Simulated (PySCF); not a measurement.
**C₅H₆O₂S₂: runs on many settings**

Which settings matter for C₅H₆O₂S₂ (`CS(=O)(=O)c1ccsc1`)?

Computed with PySCF 2.14.0, with density-fitted response routines of our own, on a single molecule in the gas phase. Atoms are numbered from 0 throughout.

## (1) The molecule as given

15 atoms, charge 0, multiplicity 1; geometry from: GFN2-xTB.

Bonds of the start (Å): C0–S1 1.82, S1–O2 1.44, S1–O3 1.44, S1–C4 1.78, C4–C5 1.41, C5–C6 1.36, C6–S7 1.72, S7–C8 1.71, C8–C4 1.36, C0–H9 1.08, C0–H10 1.08, C0–H11 1.08, C5–H12 1.07, C6–H13 1.07, C8–H14 1.07.

## (2) Indirect couplings: B3LYP/def2-SVPD

Job settings and geometry (Å):

```
{"job": {"kind": "j", "xc": "B3LYP", "basis": "def2-SVPD"}, "charge": 0, "multiplicity": 1}
C     -2.105984     0.665176     0.278313
S     -1.224925    -0.786507    -0.367070
O     -1.591572    -1.931565     0.418464
O     -1.413069    -0.840210    -1.789628
C      0.479593    -0.392756    -0.027960
C      1.262573     0.454370    -0.843756
C      2.516523     0.613958    -0.350937
S      2.754616    -0.269665     1.107591
C      1.146069    -0.859221     1.058149
H     -3.164648     0.510493     0.111164
H     -1.894090     0.740907     1.336850
H     -1.759990     1.538555    -0.258939
H      0.894726     0.892723    -1.752380
H      3.322489     1.194498    -0.753137
H      0.773274    -1.522766     1.811365
```

Level: B3LYP/def2-SVPD indirect spin-spin coupling, non-relativistic, gas phase.

The run is started by

```bash
$ OMP_NUM_THREADS=1 python probes_run.py task.json out
```

This one command runs all jobs of the session in turn.

Log:

```text
coarse grid: 14576 points
cycle   1  E = -1140.0310506490  dE =  2.213e+00  |g| = 1.169e+00  |ddm| = 7.666e+00
cycle   2  E = -1139.1789441295  dE =  8.521e-01  |g| = 2.400e+00  |ddm| = 4.286e+00
cycle   3  E = -1140.2843484552  dE = -1.105e+00  |g| = 2.417e-01  |ddm| = 3.167e+00
cycle   4  E = -1140.2950079732  dE = -1.066e-02  |g| = 1.327e-01  |ddm| = 7.261e-01
cycle   5  E = -1140.2992101894  dE = -4.202e-03  |g| = 4.806e-02  |ddm| = 3.442e-01
cycle   6  E = -1140.2998629976  dE = -6.528e-04  |g| = 6.587e-03  |ddm| = 1.039e-01
cycle   7  E = -1140.2998722786  dE = -9.281e-06  |g| = 2.878e-03  |ddm| = 2.030e-02
final grid: 134184 points
cycle   8  E = -1140.4452367911  dE = -2.765e-05  |g| = 9.198e-03  |ddm| = 1.518e-01
cycle   9  E = -1140.4451913484  dE =  4.544e-05  |g| = 1.637e-02  |ddm| = 4.250e-02
cycle  10  E = -1140.4452571940  dE = -6.585e-05  |g| = 1.759e-03  |ddm| = 2.946e-02
cycle  11  E = -1140.4452578895  dE = -6.955e-07  |g| = 2.677e-04  |ddm| = 3.195e-03
cycle  12  E = -1140.4452579056  dE = -1.612e-08  |g| = 1.082e-04  |ddm| = 8.542e-04
cycle  13  E = -1140.4452579080  dE = -2.455e-09  |g| = 4.474e-05  |ddm| = 2.538e-04
cycle  14  E = -1140.4452579085  dE = -4.893e-10  |g| = 1.736e-05  |ddm| = 1.351e-04
converged SCF energy = -1140.4452579085

Indirect spin-spin couplings (Hz)
  i      j    bonds     total        FC       PSO       DSO        SD
  0 C    9 H    1    182.340   180.877     0.621     0.842         -
  0 C   10 H    1    177.922   176.422     0.634     0.866         -
  0 C   11 H    1    178.327   176.819     0.639     0.869         -
  1 S    9 H    2     -1.923    -1.904    -0.057     0.038         -
  1 S   10 H    2     -1.036    -1.065    -0.018     0.046         -
  1 S   11 H    2     -0.982    -1.012    -0.015     0.045         -
  1 S   12 H    3      0.709     0.682    -0.024     0.052         -
  1 S   13 H    4      0.341     0.343     0.067    -0.069         -
  1 S   14 H    3      1.272     1.249    -0.018     0.042         -
  2 O    9 H    3      0.380     0.220     0.104     0.056         -
  2 O   10 H    3     -0.184    -0.162    -0.028     0.007         -
  2 O   11 H    3     -2.051    -2.610     0.186     0.373         -
  2 O   12 H    4      0.260     0.029    -0.026     0.256         -
  2 O   13 H    5     -0.214    -0.296    -0.094     0.176         -
  2 O   14 H    4     -0.425    -0.281     0.087    -0.230         -
  3 O    9 H    3      0.397     0.233     0.108     0.055         -
  3 O   10 H    3     -1.984    -2.547     0.188     0.374         -
  3 O   11 H    3     -0.184    -0.166    -0.029     0.011         -
  3 O   12 H    4     -0.402    -0.261     0.051    -0.193         -
  3 O   14 H    4      0.202     0.038    -0.071     0.236         -
  4 C    9 H    3      3.128     3.349     0.146    -0.367         -
  4 C   10 H    3     -1.100    -1.212    -0.153     0.266         -
  4 C   11 H    3     -1.103    -1.187    -0.176     0.261         -
  4 C   12 H    2     -0.235     0.452    -0.644    -0.043         -
  4 C   13 H    3     10.942    11.106     0.252    -0.415         -
  4 C   14 H    2     -1.918    -0.830    -0.946    -0.142         -
  5 C    9 H    4      0.213     0.309     0.151    -0.247         -
  5 C   11 H    4      0.442     0.319    -0.183     0.306         -
  5 C   12 H    1    220.768   219.649     0.005     1.114         -
  5 C   13 H    2      2.922     4.127    -0.823    -0.382         -
  5 C   14 H    3      9.247     9.492     0.230    -0.475         -
  6 C    9 H    5     -0.385    -0.304     0.174    -0.256         -
  6 C   12 H    2      4.266     5.453    -0.868    -0.320         -
  6 C   13 H    1    238.346   237.518    -0.182     1.010         -
  6 C   14 H    3      6.398     6.773     0.148    -0.523         -
  7 S   12 H    3      1.884     1.963     0.060    -0.139         -
  7 S   13 H    2      7.349     8.436    -1.007    -0.079         -
  7 S   14 H    2      7.127     8.262    -1.064    -0.071         -
  8 C    9 H    4      1.104     1.188     0.188    -0.272         -
  8 C   10 H    4      0.331     0.204    -0.096     0.224         -
  8 C   12 H    3      9.620     9.790     0.286    -0.457         -
  8 C   13 H    3      5.070     5.490     0.107    -0.527         -
  8 C   14 H    1    241.891   241.113    -0.393     1.171         -
  9 H   10 H    2    -12.236   -12.083     2.125    -2.278         -
  9 H   11 H    2    -12.275   -12.126     2.120    -2.269         -
  9 H   12 H    5     -0.363    -0.107     0.488    -0.745         -
  9 H   13 H    6     -0.240     0.078     0.655    -0.973         -
  9 H   14 H    5     -0.613    -0.290     0.582    -0.904         -
 10 H   11 H    2    -11.114   -10.957     2.120    -2.278         -
 10 H   12 H    5     -0.183    -0.017     0.429    -0.596         -
 10 H   13 H    6     -0.238    -0.014     0.468    -0.691         -
 10 H   14 H    5      0.273    -0.047    -0.461     0.781         -
 11 H   12 H    5      0.569     0.045    -0.948     1.472         -
 11 H   14 H    5     -0.311    -0.028     0.597    -0.879         -
 12 H   13 H    3      4.699     4.886     0.533    -0.720         -
 12 H   14 H    4      0.188     0.838     1.362    -2.012         -
 13 H   14 H    4      1.476     2.358     1.325    -2.207         -
```

Wall time 43 s (1 thread of Arm Neoverse V1, shared host); peak memory 1 GiB.

The basis is not made for couplings: without tight functions at the nuclei these values are rough.

Couplings of 1 Hz or more, nine at most for each number of bonds, with means over like pairs (isotopes 13C, 1H, 17O, 33S):

| pair | bonds | J (Hz) | Fermi contact (Hz) | dihedral (°) |
| --- | --- | --- | --- | --- |
| C8–H14 | 1 | 241.9 | 241.1 | – |
| C6–H13 | 1 | 238.3 | 237.5 | – |
| C5–H12 | 1 | 220.8 | 219.6 | – |
| C0–H9 | 1 | 179.5 | 178.0 | – |
| H9–H10 | 2 | -11.9 | -11.7 | – |
| S7–H13 | 2 | 7.3 | 8.4 | – |
| S7–H14 | 2 | 7.1 | 8.3 | – |
| C6–H12 | 2 | 4.3 | 5.5 | – |
| C5–H13 | 2 | 2.9 | 4.1 | – |
| C4–H14 | 2 | -1.9 | -0.8 | – |
| S1–H9 | 2 | -1.3 | -1.3 | – |
| C4–H13 | 3 | 10.9 | 11.1 | 180 |
| C8–H12 | 3 | 9.6 | 9.8 | 179 |
| C5–H14 | 3 | 9.2 | 9.5 | -179 |
| C6–H14 | 3 | 6.4 | 6.8 | 179 |
| C8–H13 | 3 | 5.1 | 5.5 | -180 |
| H12–H13 | 3 | 4.7 | 4.9 | 1 |
| S7–H12 | 3 | 1.9 | 2.0 | -179 |
| S1–H14 | 3 | 1.3 | 1.2 | 2 |
| H13–H14 | 4 | 1.5 | 2.4 | – |

The spin-dipole term was not solved, so all couplings lack that part.

The response was solved for the nuclei of H alone, so couplings that need other nuclei can be missing.

Quadrupole couplings from the field gradients of the same density:

| atom | isotope | eQq/h (MHz) | η |
| --- | --- | --- | --- |
| S7 | 33S | -26.0 | 0.52 |
| O2 | 17O | -7.723 | 0.09 |
| O3 | 17O | -7.667 | 0.11 |
| S1 | 33S | -2.150 | 0.64 |

## (3) Nuclear shieldings: BHandHLYP/6-31++G**

Same as in step 2 but for these lines:

```diff
@@ -1,2 +1,2 @@
-{"job": {"kind": "j", "xc": "B3LYP", "basis": "def2-SVPD"}, "charge": 0, "multiplicity": 1}
+{"job": {"kind": "nmr", "xc": "BHandHLYP", "basis": "6-31++G**", "pop": true, "scf": {"guess": "sap", "level_shift": 0.2}}, "charge": 0, "multiplicity": 1}
 C     -2.105984     0.665176     0.278313
```

Method: GIAO BHandHLYP/6-31++G** NMR shielding, non-relativistic, gas phase.

Log:

```text
final grid: 134184 points
cycle   1  E = -1119.2059984760  dE =  1.631e+01  |g| = 6.774e+00  |ddm| = 1.562e+03
cycle   2  E = -1077.3955470582  dE =  4.181e+01  |g| = 1.447e+01  |ddm| = 1.528e+03
cycle   3  E = -1128.0444972909  dE = -5.065e+01  |g| = 6.047e+00  |ddm| = 7.701e+01
cycle   4  E = -1139.0914163361  dE = -1.105e+01  |g| = 2.347e+00  |ddm| = 3.643e+01
cycle   5  E = -1140.2487743579  dE = -1.157e+00  |g| = 1.075e+00  |ddm| = 1.899e+01
cycle   6  E = -1140.6139429201  dE = -3.652e-01  |g| = 3.451e-01  |ddm| = 6.974e+00
cycle   7  E = -1140.6582781371  dE = -4.434e-02  |g| = 1.451e-01  |ddm| = 3.218e+00
cycle   8  E = -1140.6656898640  dE = -7.412e-03  |g| = 5.280e-02  |ddm| = 7.862e-01
cycle   9  E = -1140.6667278401  dE = -1.038e-03  |g| = 3.571e-02  |ddm| = 4.129e-01
cycle  10  E = -1140.6671854083  dE = -4.576e-04  |g| = 1.299e-02  |ddm| = 2.569e-01
cycle  11  E = -1140.6672845037  dE = -9.910e-05  |g| = 3.863e-03  |ddm| = 1.132e-01
cycle  12  E = -1140.6673009790  dE = -1.648e-05  |g| = 1.843e-03  |ddm| = 4.448e-02
cycle  13  E = -1140.6673047777  dE = -3.799e-06  |g| = 9.092e-04  |ddm| = 1.769e-02
cycle  14  E = -1140.6673058298  dE = -1.052e-06  |g| = 3.600e-04  |ddm| = 1.025e-02
cycle  15  E = -1140.6673060440  dE = -2.143e-07  |g| = 1.673e-04  |ddm| = 4.821e-03
cycle  16  E = -1140.6673060827  dE = -3.864e-08  |g| = 8.269e-05  |ddm| = 2.268e-03
cycle  17  E = -1140.6673060903  dE = -7.580e-09  |g| = 3.273e-05  |ddm| = 1.063e-03
cycle  18  E = -1140.6673060916  dE = -1.357e-09  |g| = 1.265e-05  |ddm| = 4.732e-04
cycle  19  E = -1140.6673060918  dE = -1.933e-10  |g| = 5.591e-06  |ddm| = 2.033e-04
level shift removed, Fock matrix diagonalised once more
converged SCF energy = -1140.6673060918

GIAO shielding tensors (ppm)
atom      isotropic    diamagn.    paramagn.     s11        s22        s33       span
  0 C      150.763     259.702    -108.938    125.317    130.942    196.031     70.714
  1 S      278.681    1039.234    -760.552    129.515    272.093    434.437    304.922
  2 O      168.923     391.498    -222.574    124.409    154.695    227.667    103.258
  3 O      160.290     390.787    -230.497    116.275    144.170    220.425    104.150
  4 C       56.378     277.744    -221.365     -1.875     50.257    120.752    122.627
  5 C       76.753     259.276    -182.523     -3.722     65.943    168.038    171.760
  6 C       68.313     275.829    -207.516    -16.895     62.011    159.824    176.719
  7 S      338.009    1052.895    -714.886    210.538    362.292    441.196    230.658
  8 C       61.933     272.339    -210.406    -23.608     45.759    163.649    187.256
  9 H       29.181      28.079       1.102     26.402     26.764     34.376      7.974
 10 H       29.654      33.031      -3.378     26.212     29.030     33.719      7.506
 11 H       29.466      32.810      -3.344     25.782     29.018     33.596      7.814
 12 H       24.419      30.802      -6.384     20.603     24.617     28.035      7.433
 13 H       24.598      31.326      -6.728     21.467     25.044     27.282      5.814
 14 H       23.870      31.690      -7.820     20.442     23.518     27.649      7.207
```

Wall time 48 s (1 thread of Arm Neoverse V1, shared host); peak memory 0.8 GiB.

Shifts follow as δ = σ(reference) − σ, with reference shieldings (ppm) from runs at the same level and on the same kind of geometry: ¹H TMS 32.05, ¹³C TMS 198.3, ¹⁷O H2O 337.1. The references are single molecules in the gas phase, so shifts against H2O, NH3, PH3, H3PO4 or CFCl3 are not on the usual liquid scales and can be off by tens of ppm. Atoms listed in one row are averaged.

| atoms | environment | σ (ppm) | δ (ppm) |
| --- | --- | --- | --- |
| C4 | aromatic carbon bearing sulfur | 56.4 | 141.9 |
| C8 | aromatic CH next to the ring sulfur | 61.9 | 136.3 |
| C6 | aromatic CH next to the ring sulfur | 68.3 | 129.9 |
| C5 | aromatic CH | 76.8 | 121.5 |
| C0 | methyl carbon bonded to S | 150.8 | 47.5 |
| H14 | hydrogen on an aromatic CH next to the ring sulfur | 23.87 | 8.18 |
| H12 | hydrogen on an aromatic CH | 24.42 | 7.63 |
| H13 | hydrogen on an aromatic CH next to the ring sulfur | 24.60 | 7.45 |
| H9, H10, H11 | hydrogen on a methyl carbon bonded to S | 29.43 | 2.61 |
| S1 | sulfone sulfur | 279 | – |
| S7 | aromatic ring sulfur | 338 | – |
| O2, O3 | S=O oxygen | 164.6 | 172.5 |

The run also stored atomic charges by several schemes (e):

| atoms | IAO | Hirshfeld | ESP fit |
| --- | --- | --- | --- |
| C0 | -0.62 | -0.14 | -0.66 |
| S1 | 2.09 | 0.57 | 1.11 |
| O2, O3 | -0.94 | -0.35 | -0.58 |
| C4 | -0.28 | -0.07 | 0.03 |
| C5 | -0.17 | -0.08 | -0.26 |
| C6 | -0.31 | -0.08 | -0.21 |
| S7 | 0.37 | 0.16 | 0.09 |
| C8 | -0.29 | -0.08 | -0.25 |

Mulliken charges and Mayer bond orders break down with diffuse functions, so they are left out here.

With diffuse functions Mulliken charges and Mayer bond orders lose their meaning; the other schemes are steadier.

Ring of atoms C4, C5, C6, S7, C8: NICS(0) -13.3, NICS(1) -10.3, NICS(1)zz -26.2 ppm (means of both faces).

## (4) J couplings: PBE0/def2-SVPD

Same as in step 3 but for these lines:

```diff
@@ -1,2 +1,2 @@
-{"job": {"kind": "nmr", "xc": "BHandHLYP", "basis": "6-31++G**", "pop": true, "scf": {"guess": "sap", "level_shift": 0.2}}, "charge": 0, "multiplicity": 1}
+{"job": {"kind": "j", "xc": "PBE0", "basis": "def2-SVPD", "scf": {"conv": 1e-07}}, "charge": 0, "multiplicity": 1}
 C     -2.105984     0.665176     0.278313
```

Method: PBE0/def2-SVPD indirect spin-spin coupling, non-relativistic, gas phase.

Log:

```text
final grid: 134184 points
cycle   1  E = -1139.5316172292  dE =  2.254e+00  |g| = 1.081e+00  |ddm| = 7.555e+00
cycle   2  E = -1138.9241690390  dE =  6.074e-01  |g| = 2.083e+00  |ddm| = 4.096e+00
cycle   3  E = -1139.7529212734  dE = -8.288e-01  |g| = 1.898e-01  |ddm| = 2.974e+00
cycle   4  E = -1139.7593500656  dE = -6.429e-03  |g| = 1.060e-01  |ddm| = 6.456e-01
cycle   5  E = -1139.7621438141  dE = -2.794e-03  |g| = 3.445e-02  |ddm| = 2.899e-01
cycle   6  E = -1139.7624728002  dE = -3.290e-04  |g| = 4.456e-03  |ddm| = 7.670e-02
cycle   7  E = -1139.7624769589  dE = -4.159e-06  |g| = 2.097e-03  |ddm| = 1.446e-02
cycle   8  E = -1139.7624779323  dE = -9.734e-07  |g| = 7.326e-04  |ddm| = 4.604e-03
cycle   9  E = -1139.7624780515  dE = -1.192e-07  |g| = 2.164e-04  |ddm| = 1.476e-03
cycle  10  E = -1139.7624780612  dE = -9.673e-09  |g| = 6.645e-05  |ddm| = 3.980e-04
converged SCF energy = -1139.7624780612

Indirect spin-spin couplings (Hz)
  i      j    bonds     total        FC       PSO       DSO        SD
  0 C    9 H    1    177.471   176.011     0.612     0.847         -
  0 C   10 H    1    172.920   171.426     0.624     0.870         -
  0 C   11 H    1    173.287   171.784     0.630     0.873         -
  0 C   14 H    4     -0.180    -0.152     0.041    -0.068         -
  1 S    9 H    2     -2.444    -2.420    -0.061     0.038         -
  1 S   10 H    2     -1.644    -1.666    -0.024     0.046         -
  1 S   11 H    2     -1.594    -1.618    -0.021     0.045         -
  1 S   12 H    3      0.757     0.731    -0.025     0.052         -
  1 S   13 H    4      0.313     0.316     0.066    -0.069         -
  1 S   14 H    3      1.354     1.332    -0.019     0.042         -
  2 O    9 H    3      0.456     0.292     0.107     0.057         -
  2 O   10 H    3     -0.126    -0.103    -0.030     0.007         -
  2 O   11 H    3     -2.026    -2.592     0.193     0.372         -
  2 O   12 H    4      0.268     0.035    -0.022     0.256         -
  2 O   13 H    5     -0.221    -0.304    -0.093     0.176         -
  2 O   14 H    4     -0.325    -0.180     0.085    -0.230         -
  3 O    9 H    3      0.472     0.305     0.111     0.055         -
  3 O   10 H    3     -1.961    -2.530     0.196     0.374         -
  3 O   11 H    3     -0.126    -0.106    -0.031     0.011         -
  3 O   12 H    4     -0.317    -0.173     0.048    -0.193         -
  3 O   14 H    4      0.212     0.045    -0.069     0.236         -
  4 C    9 H    3      2.956     3.176     0.146    -0.367         -
  4 C   10 H    3     -1.192    -1.303    -0.155     0.266         -
  4 C   11 H    3     -1.193    -1.277    -0.177     0.260         -
  4 C   12 H    2     -1.572    -0.894    -0.637    -0.041         -
  4 C   13 H    3     11.752    11.913     0.255    -0.415         -
  4 C   14 H    2     -3.435    -2.356    -0.939    -0.140         -
  5 C    9 H    4      0.288     0.384     0.151    -0.247         -
  5 C   11 H    4      0.397     0.274    -0.183     0.306         -
  5 C   12 H    1    216.816   215.766    -0.067     1.117         -
  5 C   13 H    2      1.332     2.538    -0.825    -0.381         -
  5 C   14 H    3      9.962    10.204     0.233    -0.475         -
  6 C    9 H    5     -0.472    -0.390     0.174    -0.256         -
  6 C   12 H    2      2.394     3.580    -0.867    -0.319         -
  6 C   13 H    1    234.512   233.753    -0.254     1.012         -
  6 C   14 H    3      5.761     6.136     0.147    -0.523         -
  7 S   12 H    3      1.844     1.913     0.070    -0.139         -
  7 S   13 H    2      6.940     8.020    -1.000    -0.079         -
  7 S   14 H    2      6.726     7.856    -1.060    -0.071         -
  8 C    9 H    4      1.233     1.316     0.188    -0.272         -
  8 C   10 H    4      0.306     0.178    -0.096     0.223         -
  8 C   12 H    3     10.144    10.311     0.289    -0.456         -
  8 C   13 H    3      4.492     4.912     0.107    -0.527         -
  8 C   14 H    1    237.548   236.832    -0.458     1.174         -
  9 H   10 H    2    -13.436   -13.285     2.128    -2.279         -
  9 H   11 H    2    -13.486   -13.340     2.123    -2.270         -
  9 H   12 H    5     -0.387    -0.131     0.489    -0.745         -
  9 H   13 H    6     -0.211     0.107     0.656    -0.973         -
  9 H   14 H    5     -0.664    -0.342     0.583    -0.905         -
 10 H   11 H    2    -12.342   -12.186     2.122    -2.278         -
 10 H   12 H    5     -0.183    -0.017     0.430    -0.597         -
 10 H   13 H    6     -0.237    -0.013     0.468    -0.692         -
 10 H   14 H    5      0.267    -0.053    -0.461     0.781         -
 11 H   12 H    5      0.543     0.019    -0.948     1.472         -
 11 H   14 H    5     -0.309    -0.026     0.597    -0.880         -
 12 H   13 H    3      4.923     5.111     0.535    -0.723         -
 13 H   14 H    4      1.680     2.561     1.326    -2.206         -
```

It took 44 s on 1 thread of Arm Neoverse V1, shared host; peak memory 1 GiB.

The basis is not made for couplings: without tight functions at the nuclei these values are rough.

This run: J(C8,H14) 237.5 Hz, J(C6,H13) 234.5 Hz, J(C5,H12) 216.8 Hz (means over like pairs).

## (5) Shielding tensors: PBE0/pcSseg-0

Same as in step 4 but for these lines:

```diff
@@ -1,2 +1,2 @@
-{"job": {"kind": "j", "xc": "PBE0", "basis": "def2-SVPD", "scf": {"conv": 1e-07}}, "charge": 0, "multiplicity": 1}
+{"job": {"kind": "nmr", "xc": "PBE0", "basis": "pcSseg-0", "pop": true, "scf": {"conv": 1e-11, "aux": "def2-qzvpp-jkfit"}}, "charge": 0, "multiplicity": 1}
 C     -2.105984     0.665176     0.278313
```

With the program's defaults for keys left out, this is: GIAO PBE0/pcSseg-0 NMR shielding, non-relativistic, gas phase.

Log:

```text
final grid: 134184 points
cycle   1  E = -1138.0216913238  dE =  2.521e+00  |g| = 1.158e+00  |ddm| = 4.962e+00
cycle   2  E = -1137.2742423940  dE =  7.474e-01  |g| = 2.249e+00  |ddm| = 6.876e+00
cycle   3  E = -1138.2906996806  dE = -1.016e+00  |g| = 2.608e-01  |ddm| = 5.138e+00
cycle   4  E = -1138.3059815860  dE = -1.528e-02  |g| = 1.089e-01  |ddm| = 5.511e-01
cycle   5  E = -1138.3085731322  dE = -2.592e-03  |g| = 4.386e-02  |ddm| = 2.028e-01
cycle   6  E = -1138.3090900398  dE = -5.169e-04  |g| = 5.478e-03  |ddm| = 7.108e-02
cycle   7  E = -1138.3090943114  dE = -4.272e-06  |g| = 3.917e-03  |ddm| = 1.592e-02
cycle   8  E = -1138.3090978199  dE = -3.509e-06  |g| = 1.114e-03  |ddm| = 7.128e-03
cycle   9  E = -1138.3090980872  dE = -2.673e-07  |g| = 2.118e-04  |ddm| = 1.846e-03
cycle  10  E = -1138.3090980937  dE = -6.509e-09  |g| = 1.347e-04  |ddm| = 4.661e-04
cycle  11  E = -1138.3090980984  dE = -4.740e-09  |g| = 1.938e-05  |ddm| = 1.995e-04
cycle  12  E = -1138.3090980985  dE = -8.868e-11  |g| = 1.130e-05  |ddm| = 4.482e-05
cycle  13  E = -1138.3090980986  dE = -3.229e-11  |g| = 2.502e-06  |ddm| = 1.903e-05
cycle  14  E = -1138.3090980986  dE =  6.821e-12  |g| = 6.371e-07  |ddm| = 5.430e-06
converged SCF energy = -1138.3090980986

GIAO shielding tensors (ppm)
atom      isotropic    diamagn.    paramagn.     s11        s22        s33       span
  0 C      136.503     257.074    -120.571    101.410    110.942    197.158     95.748
  1 S      251.230    1040.396    -789.166     88.666    185.658    479.366    390.700
  2 O      125.432     397.362    -271.930     31.604    162.211    182.481    150.876
  3 O      111.842     397.190    -285.348      9.829    143.541    182.157    172.328
  4 C       42.042     270.137    -228.094    -12.551     41.236     97.442    109.994
  5 C       61.795     253.269    -191.474    -21.334     46.550    160.168    181.503
  6 C       49.588     270.130    -220.542    -37.247     36.551    149.460    186.707
  7 S      297.276    1053.567    -756.291    194.253    256.975    440.599    246.346
  8 C       46.120     260.305    -214.185    -40.623     23.620    155.362    195.985
  9 H       29.851      30.133      -0.282     26.259     27.195     36.099      9.840
 10 H       30.258      29.230       1.028     26.663     28.697     35.416      8.753
 11 H       30.123      29.045       1.079     26.121     28.851     35.398      9.277
 12 H       26.032      28.527      -2.495     22.380     27.038     28.677      6.298
 13 H       26.224      30.859      -4.636     23.300     25.782     29.589      6.289
 14 H       25.668      30.086      -4.419     22.387     26.044     28.572      6.185
```

It took 13 s on 1 thread of Arm Neoverse V1, shared host; peak memory 0.61 GiB.

This run: δ C4 153.8, C8 149.7, C6 146.2, C5 134.0, H14 7.63, H12 7.26 ppm.

[end of part 1 of 2]
